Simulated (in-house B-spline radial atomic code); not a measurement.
# Bh⁴⁺: a fraction of an electron moved 5f → 6d, part 2 of 2

Aim: the energy of Bh⁴⁺ as a fraction of an electron is moved 5f → 6d, to see how far it bends away from a straight line.

Calculated with an in-house B-spline radial atomic code; scalar-relativistic (X2C) PBE0, spin-polarised. Aim: the energy of Bh⁴⁺ as a fraction of an electron is moved 5f → 6d, to see how far it bends away from a straight line.

## (7) 0.625 electron moved 5f → 6d

Input settings:

```ini
Z = 107
electrons = 103.0
configuration = [Rn] 5f13.375 6d3.625
hamiltonian = x2c
method = pbe0
spin_polarised = True
nucleus = fermi
rms_radius = 5.973322202599964
mass_number = 270
atomic_mass = 270.133366
speed_of_light = 137.035999084
```

Result record:

```text
status: converged
iterations: 10
energy [hartree]: {"total": -41558.5140122, "kinetic": 56607.2474801, "nuclear": -112480.31896, "coulomb": 14965.7293229, "exact_exchange": -159.63398733, "xc": -491.537867425}
orbitals [hartree, bohr; first row names the columns]:
  - ["name", "occ", "eps", "<r>"]
  - ["1s up", 1.0, -6218.5833, 0.009653]
  - ["1s down", 1.0, -6218.5839, 0.009653]
  - ["2s up", 1.0, -1240.2568, 0.043608]
  - ["2s down", 1.0, -1240.2511, 0.043608]
  - ["2p up", 3.0, -975.834, 0.042976]
  - ["2p down", 3.0, -975.82824, 0.042976]
  - ["3s up", 1.0, -330.18422, 0.11561]
  - ["3s down", 1.0, -330.17652, 0.11561]
  - ["3p up", 3.0, -258.71789, 0.12293]
  - ["3p down", 3.0, -258.70918, 0.12293]
  - ["3d up", 5.0, -205.23237, 0.11447]
  - ["3d down", 5.0, -205.22169, 0.11447]
  - ["4s up", 1.0, -93.392246, 0.24867]
  - ["4s down", 1.0, -93.383795, 0.24867]
  - ["4p up", 3.0, -70.01075, 0.27328]
  - ["4p down", 3.0, -70.003374, 0.27328]
  - ["4d up", 5.0, -49.848471, 0.28446]
  - ["4d down", 5.0, -49.838827, 0.28446]
  - ["5s up", 1.0, -24.397603, 0.49813]
  - ["5s down", 1.0, -24.367226, 0.49806]
  - ["5p up", 3.0, -16.66928, 0.56615]
  - ["5p down", 3.0, -16.634937, 0.56614]
  - ["4f up", 7.0, -31.283462, 0.27212]
  - ["4f down", 7.0, -31.272269, 0.27212]
  - ["5d up", 5.0, -9.5283267, 0.64911]
  - ["5d down", 5.0, -9.4882428, 0.64894]
  - ["6s up", 1.0, -5.3878022, 1.0534]
  - ["6s down", 1.0, -5.3173029, 1.046]
  - ["6p up", 3.0, -3.3875796, 1.2933]
  - ["6p down", 3.0, -3.2693842, 1.2812]
  - ["5f up", 7.0, -3.1498147, 0.8209]
  - ["5f down", 6.375, -3.0846796, 0.81558]
  - ["6d up", 3.625, -1.6606039, 1.7856]
sum_r [bohr^k]: {"-1": 1132.59, "1": 49.39397, "2": 47.70526}
energy_minus_base [hartree]: 0.876058591
```

It took 0.6 s on 1 thread, shared host.

## (8) 0.75 electron moved 5f → 6d

Settings: those of step 7 with these lines changed.

```diff
@@ -2,3 +2,3 @@
 electrons = 103.0
-configuration = [Rn] 5f13.375 6d3.625
+configuration = [Rn] 5f13.25 6d3.75
 hamiltonian = x2c
```

Result record:

```text
status: converged
iterations: 10
energy [hartree]: {"total": -41558.3354466, "kinetic": 56607.2064557, "nuclear": -112476.586482, "coulomb": 14962.1482948, "exact_exchange": -159.610545292, "xc": -491.493170127}
orbitals [hartree, bohr; first row names the columns]:
  - ["name", "occ", "eps", "<r>"]
  - ["1s up", 1.0, -6218.6188, 0.009653]
  - ["1s down", 1.0, -6218.6194, 0.009653]
  - ["2s up", 1.0, -1240.2946, 0.043608]
  - ["2s down", 1.0, -1240.2885, 0.043608]
  - ["2p up", 3.0, -975.87176, 0.042976]
  - ["2p down", 3.0, -975.86568, 0.042976]
  - ["3s up", 1.0, -330.22566, 0.11561]
  - ["3s down", 1.0, -330.21659, 0.11561]
  - ["3p up", 3.0, -258.75942, 0.12293]
  - ["3p down", 3.0, -258.74915, 0.12293]
  - ["3d up", 5.0, -205.27379, 0.11447]
  - ["3d down", 5.0, -205.26153, 0.11447]
  - ["4s up", 1.0, -93.432776, 0.24867]
  - ["4s down", 1.0, -93.423307, 0.24867]
  - ["4p up", 3.0, -70.050955, 0.27328]
  - ["4p down", 3.0, -70.042713, 0.27328]
  - ["4d up", 5.0, -49.888689, 0.28446]
  - ["4d down", 5.0, -49.877988, 0.28445]
  - ["5s up", 1.0, -24.437574, 0.49809]
  - ["5s down", 1.0, -24.402841, 0.498]
  - ["5p up", 3.0, -16.708096, 0.56606]
  - ["5p down", 3.0, -16.668414, 0.56603]
  - ["4f up", 7.0, -31.324267, 0.27212]
  - ["4f down", 7.0, -31.311371, 0.27211]
  - ["5d up", 5.0, -9.5649541, 0.64882]
  - ["5d down", 5.0, -9.5184033, 0.64865]
  - ["6s up", 1.0, -5.4116685, 1.0523]
  - ["6s down", 1.0, -5.3359146, 1.0448]
  - ["6p up", 3.0, -3.4060108, 1.2911]
  - ["6p down", 3.0, -3.281954, 1.2791]
  - ["5f up", 7.0, -3.1811262, 0.81926]
  - ["5f down", 6.25, -3.1062897, 0.81414]
  - ["6d up", 3.75, -1.673322, 1.779]
sum_r [bohr^k]: {"-1": 1132.555, "1": 49.45048, "2": 47.86167}
energy_minus_base [hartree]: 1.05462421
```

Run time: 0.59 s. Hardware: 1 thread, shared host.

## (9) 0.875 electron moved 5f → 6d

Settings: those of step 8 with these lines changed.

```diff
@@ -2,3 +2,3 @@
 electrons = 103.0
-configuration = [Rn] 5f13.25 6d3.75
+configuration = [Rn] 5f13.125 6d3.875
 hamiltonian = x2c
```

Result record:

```text
status: converged
iterations: 10
energy [hartree]: {"total": -41558.1557713, "kinetic": 56607.165095, "nuclear": -112472.852845, "coulomb": 14958.5692004, "exact_exchange": -159.588283344, "xc": -491.448937838}
orbitals [hartree, bohr; first row names the columns]:
  - ["name", "occ", "eps", "<r>"]
  - ["1s up", 1.0, -6218.6543, 0.009653]
  - ["1s down", 1.0, -6218.6549, 0.009653]
  - ["2s up", 1.0, -1240.3324, 0.043609]
  - ["2s down", 1.0, -1240.3261, 0.043608]
  - ["2p up", 3.0, -975.90956, 0.042976]
  - ["2p down", 3.0, -975.90315, 0.042976]
  - ["3s up", 1.0, -330.26716, 0.11561]
  - ["3s down", 1.0, -330.25671, 0.11561]
  - ["3p up", 3.0, -258.80102, 0.12293]
  - ["3p down", 3.0, -258.78918, 0.12293]
  - ["3d up", 5.0, -205.31528, 0.11447]
  - ["3d down", 5.0, -205.30142, 0.11447]
  - ["4s up", 1.0, -93.473352, 0.24866]
  - ["4s down", 1.0, -93.462855, 0.24867]
  - ["4p up", 3.0, -70.091201, 0.27328]
  - ["4p down", 3.0, -70.082085, 0.27328]
  - ["4d up", 5.0, -49.928949, 0.28446]
  - ["4d down", 5.0, -49.917179, 0.28445]
  - ["5s up", 1.0, -24.477561, 0.49806]
  - ["5s down", 1.0, -24.438436, 0.49795]
  - ["5p up", 3.0, -16.74691, 0.56596]
  - ["5p down", 3.0, -16.70185, 0.56591]
  - ["4f up", 7.0, -31.365118, 0.27211]
  - ["4f down", 7.0, -31.350506, 0.27211]
  - ["5d up", 5.0, -9.6015596, 0.64854]
  - ["5d down", 5.0, -9.5485027, 0.64835]
  - ["6s up", 1.0, -5.4354537, 1.0511]
  - ["6s down", 1.0, -5.3544193, 1.0436]
  - ["6p up", 3.0, -3.4243672, 1.2888]
  - ["6p down", 3.0, -3.2944312, 1.2769]
  - ["5f up", 7.0, -3.212415, 0.81764]
  - ["5f down", 6.125, -3.1278321, 0.8127]
  - ["6d up", 3.875, -1.6860017, 1.7724]
sum_r [bohr^k]: {"-1": 1132.52, "1": 49.50637, "2": 48.015}
energy_minus_base [hartree]: 1.2342995
```

It took 0.6 s on 1 thread, shared host.

## (10) 1 electron moved 5f → 6d

Settings: those of step 9 with these lines changed.

```diff
@@ -2,3 +2,3 @@
 electrons = 103.0
-configuration = [Rn] 5f13.125 6d3.875
+configuration = [Rn] 5f13 6d4
 hamiltonian = x2c
```

Result record:

```text
status: converged
iterations: 10
energy [hartree]: {"total": -41557.97499, "kinetic": 56607.1233984, "nuclear": -112469.117988, "coulomb": 14954.9919834, "exact_exchange": -159.567211607, "xc": -491.405172584}
orbitals [hartree, bohr; first row names the columns]:
  - ["name", "occ", "eps", "<r>"]
  - ["1s up", 1.0, -6218.6899, 0.009653]
  - ["1s down", 1.0, -6218.6905, 0.009653]
  - ["2s up", 1.0, -1240.3703, 0.043609]
  - ["2s down", 1.0, -1240.3636, 0.043608]
  - ["2p up", 3.0, -975.94738, 0.042976]
  - ["2p down", 3.0, -975.94064, 0.042976]
  - ["3s up", 1.0, -330.30873, 0.11561]
  - ["3s down", 1.0, -330.29688, 0.11561]
  - ["3p up", 3.0, -258.84268, 0.12293]
  - ["3p down", 3.0, -258.82926, 0.12293]
  - ["3d up", 5.0, -205.35682, 0.11447]
  - ["3d down", 5.0, -205.34136, 0.11447]
  - ["4s up", 1.0, -93.513975, 0.24866]
  - ["4s down", 1.0, -93.50244, 0.24867]
  - ["4p up", 3.0, -70.131489, 0.27328]
  - ["4p down", 3.0, -70.12149, 0.27327]
  - ["4d up", 5.0, -49.969249, 0.28446]
  - ["4d down", 5.0, -49.956401, 0.28444]
  - ["5s up", 1.0, -24.517563, 0.49803]
  - ["5s down", 1.0, -24.474012, 0.49789]
  - ["5p up", 3.0, -16.785722, 0.56587]
  - ["5p down", 3.0, -16.735247, 0.56579]
  - ["4f up", 7.0, -31.406016, 0.27211]
  - ["4f down", 7.0, -31.389674, 0.2721]
  - ["5d up", 5.0, -9.6381435, 0.64825]
  - ["5d down", 5.0, -9.5785416, 0.64805]
  - ["6s up", 1.0, -5.4591592, 1.05]
  - ["6s down", 1.0, -5.3728184, 1.0425]
  - ["6p up", 3.0, -3.4426501, 1.2866]
  - ["6p down", 3.0, -3.3068172, 1.2747]
  - ["5f up", 7.0, -3.2436818, 0.81603]
  - ["5f down", 6.0, -3.1493075, 0.81128]
  - ["6d up", 4.0, -1.6986446, 1.766]
sum_r [bohr^k]: {"-1": 1132.486, "1": 49.56164, "2": 48.16534}
energy_minus_base [hartree]: 1.41508075
```

It took 0.6 s on 1 thread, shared host.

## (11) Results

The summary covers parts 1 to 2.

| fraction | energy change (eV) | less the straight line (eV) | level 5f down (eV) | level 6d up (eV) | sum of <r²> (bohr²) |
| --- | --- | --- | --- | --- | --- |
| 0 | 0.0000 | 0.0000 | -80.970 | -43.440 | 46.873 |
| 0.125 | 4.7066 | -0.1067 | -81.567 | -43.792 | 47.047 |
| 0.25 | 9.4439 | -0.1827 | -82.163 | -44.142 | 47.216 |
| 0.375 | 14.2117 | -0.2282 | -82.757 | -44.492 | 47.383 |
| 0.5 | 19.0100 | -0.2431 | -83.348 | -44.840 | 47.546 |
| 0.625 | 23.8388 | -0.2277 | -83.938 | -45.187 | 47.705 |
| 0.75 | 28.6978 | -0.1819 | -84.526 | -45.533 | 47.862 |
| 0.875 | 33.5870 | -0.1060 | -85.113 | -45.878 | 48.015 |
| 1 | 38.5063 | 0.0000 | -85.697 | -46.222 | 48.165 |

**Reading.** From fraction 0 to 1 the energy changes by 38.506 eV. It sags under the straight line by up to 0.24 eV (at 0.5). Slater's transition state, the slope from the orbital energies at fraction 0.5 (Janak's theorem), gives 38.508 eV for the whole step. Here exact exchange is taken at spherical fractional occupations, which leaves self-interaction in open p, d and f shells; that spoils the energies somewhat, at whole numbers too.
